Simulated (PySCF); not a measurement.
# AlHBrO (SMILES [OH][Al][Br]): UB3PW91-D4/6-31G(d) (spherical functions)

What is the energy change on altering one bond length of AlHBrO at UB3PW91-D4/6-31G* (spherical functions)? 

Program for the calculation: PySCF 2.14.0.

2 further runs of the same task are left out: 2 set aside as unsound or not needed.

**1. Starting point**

AlHBrO has 4 atoms, charge 0, and is taken as a doublet. SMILES: `[OH][Al][Br]`. The shape is that of a PBE0-D4/def2-TZVP optimisation.

Bond lengths: O1–Al2 1.695 Å, Al2–Br3 2.270 Å, O1–H4 0.957 Å. Angles: O1–Al2–Br3 116.9°, Al2–O1–H4 123.5°.

**2. A stability test at UB3PW91-D4/6-31G(d) (spherical functions)**

Input file input.py:

```python
# [OH][Al][Br]
from pyscf import gto, dft

molecule = gto.Mole()
molecule.atom = '''
O   -0.417900   0.558200  -0.729100
Al  -0.100700  -0.215000   0.745000
Br   1.740900  -1.539700   0.836000
H   -1.166700   1.136400  -0.872200
'''
molecule.max_memory = 1860
molecule.verbose = 3
molecule.spin = 1
molecule.basis = '6-31g*'
molecule.build()

calc0 = dft.UKS(molecule)
calc0.xc = 'b3pw91'
calc0.max_cycle = 100
calc0.disp = 'd4'
calc0.kernel()
if not calc0.converged:
    calc0 = calc0.newton().run(calc0.mo_coeff, calc0.mo_occ)

e_tot = calc0.e_tot
print('E = %.10f Eh' % e_tot)
mo_i, mo_e, stable_i, stable_e = calc0.stability(internal=True, external=True, return_status=True)
print('stable: internal', stable_i, 'external', stable_e)
```

Launch:

```bash
$ OMP_NUM_THREADS=1 python input.py
```

What it wrote:

```text
converged SCF energy = -2892.11290908256  <S^2> = 0.75221648  2S+1 = 2.0022153
E = -2892.1129090826 Eh
<class 'pyscf.dft.uks.UKS'> wavefunction is stable in the internal stability analysis
<class 'pyscf.dft.uks.UKS'> wavefunction is stable in the real -> complex stability analysis
<class 'pyscf.dft.uks.UKS'> wavefunction has an UHF/UKS -> GHF/GKS instability
stable: internal True external False
```

Run time: 41 s. Hardware: 1 thread of Intel Xeon Platinum 8375C at 2.90GHz (Ice Lake), shared host; peak memory 0.41 GiB.

**3. The distorted shape at the same level**

Input file run.py:

```python
from pyscf import gto, dft

mol = gto.Mole()
mol.atom = '''
O       -1.338700       1.220550      -0.774600
Al      -1.021500       0.447350       0.699500
Br       1.740900      -1.539700       0.836000
H       -2.087500       1.798750      -0.917700
'''
mol.spin = 1
mol.max_memory = 1860
mol.charge = 0
mol.verbose = 3
mol.basis = '6-31g*'
mol.build()

myscf = dft.UKS(mol, xc='b3pw91')
myscf.max_cycle = 100
myscf.disp = 'd4'
myscf.kernel()
if not myscf.converged:
    myscf = myscf.newton().run(myscf.mo_coeff, myscf.mo_occ)

e_final = myscf.e_tot
print(f'total energy: {e_final:.8f} hartree')
mo_i, mo_e, stable_i, stable_e = myscf.stability(internal=True, external=True, return_status=True)
print('stable: internal', stable_i, 'external', stable_e)
```

Launch:

```bash
$ OMP_NUM_THREADS=1 python run.py
```

What it wrote:

```text
converged SCF energy = -2892.04467907312  <S^2> = 0.76857279  2S+1 = 2.0184873
total energy: -2892.04467907 hartree
<class 'pyscf.dft.uks.UKS'> wavefunction is stable in the internal stability analysis
<class 'pyscf.dft.uks.UKS'> wavefunction is stable in the real -> complex stability analysis
<class 'pyscf.dft.uks.UKS'> wavefunction has an UHF/UKS -> GHF/GKS instability
stable: internal True external False
```

It took 35 s on 1 thread of Intel Xeon Platinum 8375C at 2.90GHz (Ice Lake), shared host; peak memory 0.41 GiB.

**4. Summary of results**

At UB3PW91-D4/6-31G* (spherical functions):

| quantity | value |
| --- | --- |
| first shape: total energy | -2892.11291 Eh |
| first shape: dipole moment | 3.12 D |
| first shape: HOMO energy (highest over α and β) | -6.08 eV |
| first shape: LUMO energy (lowest over α and β) | -3.07 eV |
| first shape: dispersion energy | -11.25 kJ/mol |
| first shape: ⟨S²⟩ | 0.752 |
| distorted shape: total energy | -2892.04468 Eh |
| distorted shape: dipole moment | 6.52 D |
| distorted shape: HOMO energy (highest over α and β) | -6.98 eV |
| distorted shape: LUMO energy (lowest over α and β) | -5.03 eV |
| distorted shape: dispersion energy | -10.76 kJ/mol |
| distorted shape: ⟨S²⟩ | 0.769 |
| energy change with the Al2–Br3 bond stretched from 2.270 to 3.406 Å | 1.857 eV |

**Reading.** With the Al2–Br3 bond stretched from 2.270 to 3.406 Å the energy rises by 1.86 eV (179 kJ/mol). The first shape isn't relaxed at this level, so the change isn't measured from a minimum. Mulliken charges (distorted shape) run from -0.73 on O1 to +0.64 on Al2; they depend strongly on the basis.
